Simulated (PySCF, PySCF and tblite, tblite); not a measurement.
# C6H11N: a scan of pyramidal angle, part 2 of 4

PySCF and tblite. Atoms count from 0. The steps go on from the part before.

## (9) Shieldings, coordinate held at -28.5: PBE0/pcSseg-1 in dichloromethane

The job: settings as JSON, then the geometry in Å.

```
{"job": {"kind": "nmr", "xc": "PBE0", "basis": "pcSseg-1", "solvent": "dichloromethane", "every": 1, "pop": false}, "charge": 0, "multiplicity": 1}
C      2.652445     0.158384    -0.068686
C      1.338009     0.756167    -0.454744
C      0.146201     0.259080    -0.166644
C     -1.175988     0.871504    -0.557640
C     -2.195510     0.049831     0.256210
N     -1.574210    -1.236552     0.470051
C     -0.151786    -1.010660     0.610330
H      3.225311     0.870324     0.525961
H      3.237764    -0.070298    -0.960017
H      2.522597    -0.751886     0.509183
H      1.402254     1.679355    -1.017973
H     -1.217883     1.936080    -0.332376
H     -1.347029     0.742194    -1.629755
H     -2.350372     0.521078     1.234181
H     -3.160058    -0.049969    -0.240113
H     -1.850861    -1.980087    -0.151386
H      0.077628    -0.849430     1.673207
H      0.426682    -1.867249     0.261087
```

What it wrote:

```text
coarse grid: 14400 points
cycle   1  E = -289.5121762381  dE =  8.857e-01  |g| = 4.069e-01  |ddm| = 3.785e+00
cycle   2  E = -289.5142322416  dE = -2.056e-03  |g| = 4.160e-01  |ddm| = 7.922e-01
cycle   3  E = -289.5568782395  dE = -4.265e-02  |g| = 4.492e-02  |ddm| = 4.071e-01
cycle   4  E = -289.5571815445  dE = -3.033e-04  |g| = 2.139e-02  |ddm| = 5.055e-02
cycle   5  E = -289.5572740955  dE = -9.255e-05  |g| = 6.074e-03  |ddm| = 2.344e-02
cycle   6  E = -289.5572815323  dE = -7.437e-06  |g| = 1.849e-03  |ddm| = 7.148e-03
final grid: 137336 points
cycle   7  E = -289.5980278106  dE = -3.823e-05  |g| = 9.211e-03  |ddm| = 3.373e-02
cycle   8  E = -289.5980156613  dE =  1.215e-05  |g| = 1.173e-02  |ddm| = 1.999e-02
cycle   9  E = -289.5980490494  dE = -3.339e-05  |g| = 1.709e-03  |ddm| = 1.149e-02
cycle  10  E = -289.5980497590  dE = -7.096e-07  |g| = 2.218e-04  |ddm| = 1.422e-03
cycle  11  E = -289.5980497698  dE = -1.088e-08  |g| = 7.646e-05  |ddm| = 2.240e-04
cycle  12  E = -289.5980497710  dE = -1.120e-09  |g| = 2.638e-05  |ddm| = 8.400e-05
cycle  13  E = -289.5980497711  dE = -1.459e-10  |g| = 2.165e-06  |ddm| = 3.028e-05
converged SCF energy = -289.5980497711

GIAO shielding tensors (ppm)
atom      isotropic    diamagn.    paramagn.     s11        s22        s33       span
  0 C      168.421     248.569     -80.148    155.045    165.764    184.454     29.409
  1 C       65.441     253.531    -188.090    -40.216     78.220    158.319    198.535
  2 C       34.522     263.019    -228.497    -66.138     56.367    113.337    179.475
  3 C      148.139     246.541     -98.402    121.944    156.719    165.753     43.810
  4 C      136.809     246.045    -109.236    100.274    140.591    169.563     69.289
  5 N      229.061     323.511     -94.450    165.166    259.713    262.303     97.137
  6 C      134.676     243.568    -108.892    107.100    136.184    160.744     53.644
  7 H       29.836      28.231       1.605     25.815     27.446     36.248     10.434
  8 H       29.874      28.309       1.565     25.900     27.335     36.387     10.487
  9 H       29.956      31.034      -1.078     25.242     31.131     33.496      8.255
 10 H       25.892      33.237      -7.345     22.256     25.508     29.911      7.655
 11 H       29.337      30.697      -1.360     25.065     28.100     34.846      9.781
 12 H       29.183      30.488      -1.306     24.307     28.370     34.871     10.564
 13 H       28.677      29.217      -0.540     22.634     27.728     35.669     13.035
 14 H       28.368      28.414      -0.046     23.897     26.645     34.561     10.663
 15 H       30.318      33.303      -2.985     21.627     27.966     41.361     19.734
 16 H       28.033      30.002      -1.969     21.774     28.354     33.972     12.198
 17 H       27.667      30.648      -2.981     22.785     27.850     32.367      9.582
```

Run time: 17 s. Hardware: 1 thread of Intel Xeon 6975P-C, shared host; peak memory 0.91 GiB.

In short: HOMO -6.12 eV, LUMO 0.65 eV; dipole 1.21 D.

## (10) Shieldings, coordinate held at 37.2: PBE0/pcSseg-1 in dichloromethane

The job: settings as JSON, then the geometry in Å.

```
{"job": {"kind": "nmr", "xc": "PBE0", "basis": "pcSseg-1", "solvent": "dichloromethane", "every": 1, "pop": false}, "charge": 0, "multiplicity": 1}
C      2.645114     0.191714    -0.002407
C      1.339954     0.802371    -0.397243
C      0.148067     0.250260    -0.239733
C     -1.168569     0.868898    -0.628544
C     -2.169702     0.042662     0.176231
N     -1.581668    -1.291391     0.140505
C     -0.156892    -1.083462     0.394122
H      3.196231     0.871857     0.646721
H      3.258460     0.013267    -0.885761
H      2.501778    -0.750249     0.518040
H      1.408817     1.780892    -0.854693
H     -1.215644     1.933915    -0.407053
H     -1.343174     0.723949    -1.696750
H     -2.249026     0.446159     1.199517
H     -3.166242     0.022272    -0.268409
H     -1.981214    -1.866049     0.876821
H      0.088503    -1.044234     1.469051
H      0.411775    -1.901465    -0.056714
```

What it wrote:

```text
coarse grid: 14400 points
cycle   1  E = -289.5169081194  dE =  8.804e-01  |g| = 4.013e-01  |ddm| = 3.781e+00
cycle   2  E = -289.5188404632  dE = -1.932e-03  |g| = 4.094e-01  |ddm| = 7.849e-01
cycle   3  E = -289.5606176969  dE = -4.178e-02  |g| = 4.508e-02  |ddm| = 4.037e-01
cycle   4  E = -289.5609299095  dE = -3.122e-04  |g| = 2.058e-02  |ddm| = 4.924e-02
cycle   5  E = -289.5610140653  dE = -8.416e-05  |g| = 5.528e-03  |ddm| = 1.979e-02
cycle   6  E = -289.5610204304  dE = -6.365e-06  |g| = 9.877e-04  |ddm| = 5.858e-03
final grid: 137336 points
cycle   7  E = -289.6012668238  dE = -3.992e-05  |g| = 8.711e-03  |ddm| = 3.216e-02
cycle   8  E = -289.6012592938  dE =  7.530e-06  |g| = 1.046e-02  |ddm| = 1.837e-02
cycle   9  E = -289.6012862712  dE = -2.698e-05  |g| = 1.476e-03  |ddm| = 1.038e-02
cycle  10  E = -289.6012867901  dE = -5.189e-07  |g| = 2.434e-04  |ddm| = 1.293e-03
cycle  11  E = -289.6012868041  dE = -1.405e-08  |g| = 5.852e-05  |ddm| = 2.263e-04
cycle  12  E = -289.6012868048  dE = -6.106e-10  |g| = 2.690e-05  |ddm| = 7.001e-05
converged SCF energy = -289.6012868048

GIAO shielding tensors (ppm)
atom      isotropic    diamagn.    paramagn.     s11        s22        s33       span
  0 C      168.898     248.571     -79.673    155.432    166.758    184.505     29.073
  1 C       64.031     253.226    -189.195    -42.314     77.593    156.815    199.129
  2 C       38.382     262.226    -223.844    -64.909     57.721    122.334    187.243
  3 C      150.396     245.281     -94.885    128.625    155.070    167.493     38.868
  4 C      135.154     248.244    -113.090    110.431    128.050    166.982     56.551
  5 N      216.607     320.618    -104.011    161.140    210.513    278.167    117.027
  6 C      133.844     244.870    -111.027    116.804    124.473    160.254     43.450
  7 H       29.906      28.260       1.646     25.930     27.478     36.311     10.381
  8 H       29.866      28.103       1.763     25.830     27.297     36.471     10.642
  9 H       30.033      31.008      -0.976     25.331     31.155     33.613      8.283
 10 H       25.972      33.023      -7.051     22.783     25.306     29.828      7.045
 11 H       29.307      30.374      -1.067     25.270     27.995     34.657      9.387
 12 H       29.113      29.605      -0.492     24.401     27.620     35.318     10.916
 13 H       28.802      30.422      -1.620     23.924     27.392     35.090     11.166
 14 H       28.475      28.464       0.011     24.028     26.253     35.144     11.116
 15 H       30.499      31.153      -0.654     21.472     28.602     41.423     19.951
 16 H       28.008      31.051      -3.043     22.544     28.233     33.247     10.703
 17 H       27.723      30.332      -2.609     22.548     27.751     32.870     10.321
```

Run time: 16 s. Hardware: 1 thread of Intel Xeon 6975P-C, shared host; peak memory 0.88 GiB.

This run: HOMO -6.37 eV, LUMO 0.61 eV; dipole 1.50 D.

## (11) Shieldings, coordinate held at 14.6: PBE0/pcSseg-1 in dichloromethane

The job: settings as JSON, then the geometry in Å.

```
{"job": {"kind": "nmr", "xc": "PBE0", "basis": "pcSseg-1", "solvent": "dichloromethane", "every": 1, "pop": false}, "charge": 0, "multiplicity": 1}
C      2.652266     0.204567    -0.005108
C      1.337352     0.805439    -0.384088
C      0.150720     0.244009    -0.215749
C     -1.165163     0.859455    -0.616790
C     -2.196535     0.072585     0.195269
N     -1.560601    -1.202162     0.354880
C     -0.130685    -1.096485     0.415136
H      3.214311     0.897285     0.621184
H      3.247350     0.013296    -0.898689
H      2.523571    -0.730331     0.532198
H      1.394656     1.783081    -0.845920
H     -1.200065     1.929714    -0.419140
H     -1.328177     0.699836    -1.685153
H     -2.389852     0.588427     1.157201
H     -3.151161    -0.038227    -0.326058
H     -2.040831    -1.979761     0.765463
H      0.271427    -1.119994     1.447186
H      0.338084    -1.916908    -0.143497
```

What it wrote:

```text
coarse grid: 14400 points
cycle   1  E = -289.5098586556  dE =  9.213e-01  |g| = 4.090e-01  |ddm| = 3.799e+00
cycle   2  E = -289.5081980509  dE =  1.661e-03  |g| = 4.374e-01  |ddm| = 8.075e-01
cycle   3  E = -289.5546899616  dE = -4.649e-02  |g| = 4.404e-02  |ddm| = 4.246e-01
cycle   4  E = -289.5549741573  dE = -2.842e-04  |g| = 2.193e-02  |ddm| = 5.214e-02
cycle   5  E = -289.5550742565  dE = -1.001e-04  |g| = 4.331e-03  |ddm| = 2.087e-02
cycle   6  E = -289.5550782324  dE = -3.976e-06  |g| = 2.811e-04  |ddm| = 4.667e-03
final grid: 137336 points
cycle   7  E = -289.5956248170  dE = -4.157e-05  |g| = 8.391e-03  |ddm| = 3.451e-02
cycle   8  E = -289.5956206331  dE =  4.184e-06  |g| = 9.540e-03  |ddm| = 1.739e-02
cycle   9  E = -289.5956430956  dE = -2.246e-05  |g| = 9.746e-04  |ddm| = 9.167e-03
cycle  10  E = -289.5956432987  dE = -2.030e-07  |g| = 2.825e-04  |ddm| = 9.978e-04
cycle  11  E = -289.5956433172  dE = -1.852e-08  |g| = 7.959e-05  |ddm| = 2.721e-04
cycle  12  E = -289.5956433185  dE = -1.302e-09  |g| = 2.712e-05  |ddm| = 8.217e-05
cycle  13  E = -289.5956433186  dE = -1.597e-10  |g| = 2.070e-06  |ddm| = 3.458e-05
converged SCF energy = -289.5956433186

GIAO shielding tensors (ppm)
atom      isotropic    diamagn.    paramagn.     s11        s22        s33       span
  0 C      168.991     248.437     -79.446    155.321    167.061    184.590     29.269
  1 C       63.974     253.350    -189.376    -42.493     77.853    156.563    199.055
  2 C       37.748     262.063    -224.315    -65.659     58.037    120.867    186.526
  3 C      150.154     245.809     -95.655    126.817    156.201    167.445     40.629
  4 C      138.016     245.074    -107.058    114.488    131.591    167.969     53.482
  5 N      238.744     323.692     -84.948    153.025    246.194    317.012    163.987
  6 C      136.393     242.907    -106.513    122.147    126.772    160.262     38.115
  7 H       29.898      28.122       1.776     25.902     27.477     36.315     10.413
  8 H       29.887      28.087       1.800     25.847     27.357     36.459     10.613
  9 H       30.055      30.830      -0.775     25.365     31.064     33.735      8.370
 10 H       25.942      33.054      -7.111     22.767     25.233     29.828      7.061
 11 H       29.305      30.377      -1.072     25.269     28.044     34.604      9.335
 12 H       28.936      29.655      -0.719     24.085     27.663     35.059     10.974
 13 H       28.374      29.172      -0.798     23.068     26.708     35.347     12.278
 14 H       28.236      27.970       0.266     23.816     26.081     34.809     10.993
 15 H       31.299      31.841      -0.542     21.158     29.316     43.423     22.265
 16 H       27.584      30.179      -2.595     21.862     27.757     33.132     11.269
 17 H       27.514      29.964      -2.450     22.187     27.370     32.984     10.797
```

Run time: 17 s. Hardware: 1 thread of Intel Xeon 6975P-C, shared host; peak memory 0.92 GiB.

Key values: HOMO -5.71 eV, LUMO 0.65 eV; dipole 0.50 D.

## (12) Shieldings, coordinate held at -14.3: PBE0/pcSseg-1 in dichloromethane

The job: settings as JSON, then the geometry in Å.

```
{"job": {"kind": "nmr", "xc": "PBE0", "basis": "pcSseg-1", "solvent": "dichloromethane", "every": 1, "pop": false}, "charge": 0, "multiplicity": 1}
C      2.651747     0.203874    -0.003545
C      1.337120     0.800141    -0.388926
C      0.150758     0.244738    -0.201084
C     -1.165843     0.847963    -0.615549
C     -2.191548     0.094678     0.243841
N     -1.561990    -1.163551     0.536038
C     -0.128978    -1.083858     0.462027
H      3.215491     0.903603     0.612771
H      3.245181     0.001482    -0.895591
H      2.521121    -0.723525     0.545833
H      1.392708     1.766073    -0.874816
H     -1.193785     1.925096    -0.460809
H     -1.339116     0.649712    -1.677190
H     -2.378589     0.655304     1.174766
H     -3.147594    -0.042372    -0.267019
H     -2.041111    -2.032460     0.416325
H      0.321443    -1.112032     1.468140
H      0.299405    -1.913296    -0.116540
```

What it wrote:

```text
coarse grid: 14400 points
cycle   1  E = -289.5068965560  dE =  9.144e-01  |g| = 4.107e-01  |ddm| = 3.791e+00
cycle   2  E = -289.5057567638  dE =  1.140e-03  |g| = 4.367e-01  |ddm| = 8.070e-01
cycle   3  E = -289.5520478302  dE = -4.629e-02  |g| = 4.311e-02  |ddm| = 4.225e-01
cycle   4  E = -289.5523190415  dE = -2.712e-04  |g| = 2.171e-02  |ddm| = 5.034e-02
cycle   5  E = -289.5524172929  dE = -9.825e-05  |g| = 4.621e-03  |ddm| = 2.150e-02
cycle   6  E = -289.5524216180  dE = -4.325e-06  |g| = 1.017e-03  |ddm| = 5.355e-03
final grid: 137336 points
cycle   7  E = -289.5930758293  dE = -3.989e-05  |g| = 8.896e-03  |ddm| = 3.239e-02
cycle   8  E = -289.5930680200  dE =  7.809e-06  |g| = 1.071e-02  |ddm| = 1.875e-02
cycle   9  E = -289.5930959154  dE = -2.790e-05  |g| = 1.450e-03  |ddm| = 1.051e-02
cycle  10  E = -289.5930964143  dE = -4.989e-07  |g| = 2.465e-04  |ddm| = 1.280e-03
cycle  11  E = -289.5930964281  dE = -1.381e-08  |g| = 8.085e-05  |ddm| = 2.451e-04
cycle  12  E = -289.5930964294  dE = -1.280e-09  |g| = 2.582e-05  |ddm| = 8.333e-05
cycle  13  E = -289.5930964295  dE = -1.405e-10  |g| = 1.854e-06  |ddm| = 2.967e-05
converged SCF energy = -289.5930964295

GIAO shielding tensors (ppm)
atom      isotropic    diamagn.    paramagn.     s11        s22        s33       span
  0 C      169.034     248.516     -79.482    155.243    167.369    184.490     29.247
  1 C       64.315     253.292    -188.977    -41.699     77.392    157.252    198.951
  2 C       35.465     262.772    -227.307    -66.211     56.165    116.442    182.653
  3 C      148.613     246.195     -97.582    123.159    156.450    166.231     43.072
  4 C      137.957     243.782    -105.825    107.165    137.022    169.684     62.519
  5 N      247.222     324.375     -77.153    153.351    274.108    314.208    160.857
  6 C      136.302     242.530    -106.228    115.021    132.410    161.474     46.453
  7 H       29.873      28.137       1.737     25.871     27.448     36.302     10.431
  8 H       29.911      28.188       1.723     25.893     27.392     36.447     10.555
  9 H       30.009      30.878      -0.869     25.242     31.124     33.663      8.421
 10 H       25.892      33.140      -7.248     22.578     25.276     29.821      7.243
 11 H       29.372      30.580      -1.207     25.312     28.068     34.736      9.425
 12 H       28.947      29.881      -0.934     24.166     27.956     34.720     10.554
 13 H       28.306      28.746      -0.440     22.222     27.089     35.607     13.385
 14 H       28.231      27.986       0.245     24.003     26.400     34.289     10.286
 15 H       30.989      32.586      -1.597     21.065     28.851     43.052     21.987
 16 H       27.505      30.026      -2.521     21.141     28.014     33.359     12.218
 17 H       27.524      30.212      -2.688     22.495     27.437     32.638     10.143
```

It took 18 s on 1 thread of Intel Xeon 6975P-C, shared host; peak memory 0.9 GiB.

In short: HOMO -5.65 eV, LUMO 0.63 eV; dipole 0.94 D.

## (13) Shieldings, coordinate held at -38.3: PBE0/pcSseg-1 in dichloromethane

The job: settings as JSON, then the geometry in Å.

```
{"job": {"kind": "nmr", "xc": "PBE0", "basis": "pcSseg-1", "solvent": "dichloromethane", "every": 1, "pop": false}, "charge": 0, "multiplicity": 1}
C      2.645568     0.151415    -0.066902
C      1.330535     0.737877    -0.466230
C      0.138865     0.248089    -0.165622
C     -1.186932     0.849357    -0.559720
C     -2.185720     0.043011     0.288292
N     -1.588917    -1.272440     0.472916
C     -0.163531    -1.002347     0.636546
H      3.207211     0.871827     0.527978
H      3.240406    -0.076240    -0.951786
H      2.518670    -0.756120     0.515807
H      1.392979     1.648953    -1.048858
H     -1.233771     1.919278    -0.362336
H     -1.372905     0.691217    -1.626031
H     -2.285050     0.500553     1.277587
H     -3.174261    -0.037558    -0.162479
H     -1.728258    -1.819630    -0.372552
H      0.024814    -0.811067     1.700500
H      0.432499    -1.863364     0.333090
```

What it wrote:

```text
coarse grid: 14400 points
cycle   1  E = -289.5178618281  dE =  8.691e-01  |g| = 3.995e-01  |ddm| = 3.780e+00
cycle   2  E = -289.5220984346  dE = -4.237e-03  |g| = 3.957e-01  |ddm| = 7.654e-01
cycle   3  E = -289.5611986197  dE = -3.910e-02  |g| = 4.559e-02  |ddm| = 3.869e-01
cycle   4  E = -289.5615166571  dE = -3.180e-04  |g| = 2.177e-02  |ddm| = 4.873e-02
cycle   5  E = -289.5616117762  dE = -9.512e-05  |g| = 7.086e-03  |ddm| = 2.474e-02
cycle   6  E = -289.5616222604  dE = -1.048e-05  |g| = 2.137e-03  |ddm| = 8.047e-03
cycle   7  E = -289.5616233265  dE = -1.066e-06  |g| = 2.235e-04  |ddm| = 1.902e-03
final grid: 137336 points
cycle   8  E = -289.6019473422  dE = -4.250e-05  |g| = 8.094e-03  |ddm| = 3.356e-02
cycle   9  E = -289.6019448851  dE =  2.457e-06  |g| = 8.824e-03  |ddm| = 1.575e-02
cycle  10  E = -289.6019644370  dE = -1.955e-05  |g| = 7.091e-04  |ddm| = 8.323e-03
cycle  11  E = -289.6019645318  dE = -9.482e-08  |g| = 3.122e-04  |ddm| = 8.329e-04
cycle  12  E = -289.6019645555  dE = -2.364e-08  |g| = 5.587e-05  |ddm| = 2.684e-04
cycle  13  E = -289.6019645561  dE = -5.954e-10  |g| = 2.529e-05  |ddm| = 6.741e-05
converged SCF energy = -289.6019645561

GIAO shielding tensors (ppm)
atom      isotropic    diamagn.    paramagn.     s11        s22        s33       span
  0 C      168.439     248.640     -80.200    154.970    165.856    184.492     29.522
  1 C       64.925     253.834    -188.910    -40.870     77.274    158.370    199.240
  2 C       35.746     263.093    -227.347    -64.761     56.411    115.587    180.347
  3 C      148.186     247.079     -98.894    123.426    155.461    165.670     42.245
  4 C      134.938     247.492    -112.555     98.289    138.637    167.887     69.598
  5 N      212.329     323.236    -110.907    172.812    227.487    236.688     63.877
  6 C      132.990     244.603    -111.613    104.822    134.394    159.755     54.932
  7 H       29.837      28.310       1.527     25.807     27.437     36.265     10.458
  8 H       29.872      28.350       1.522     25.895     27.334     36.387     10.492
  9 H       29.924      31.102      -1.178     25.204     31.112     33.455      8.251
 10 H       25.885      33.336      -7.451     22.282     25.475     29.898      7.615
 11 H       29.258      30.861      -1.603     25.042     28.000     34.732      9.690
 12 H       29.280      30.758      -1.478     24.535     28.249     35.057     10.522
 13 H       28.935      29.739      -0.804     23.461     27.747     35.597     12.135
 14 H       28.467      28.677      -0.211     23.830     26.741     34.828     10.998
 15 H       30.500      33.486      -2.986     22.505     28.536     40.461     17.957
 16 H       28.278      30.270      -1.991     22.555     28.296     33.984     11.429
 17 H       27.792      30.872      -3.080     22.815     28.054     32.506      9.691
```

Wall time 16 s (1 thread of Intel Xeon 6975P-C, shared host); peak memory 0.92 GiB.

Key values: HOMO -6.61 eV, LUMO 0.64 eV; dipole 1.50 D.

[end of part 2 of 4]
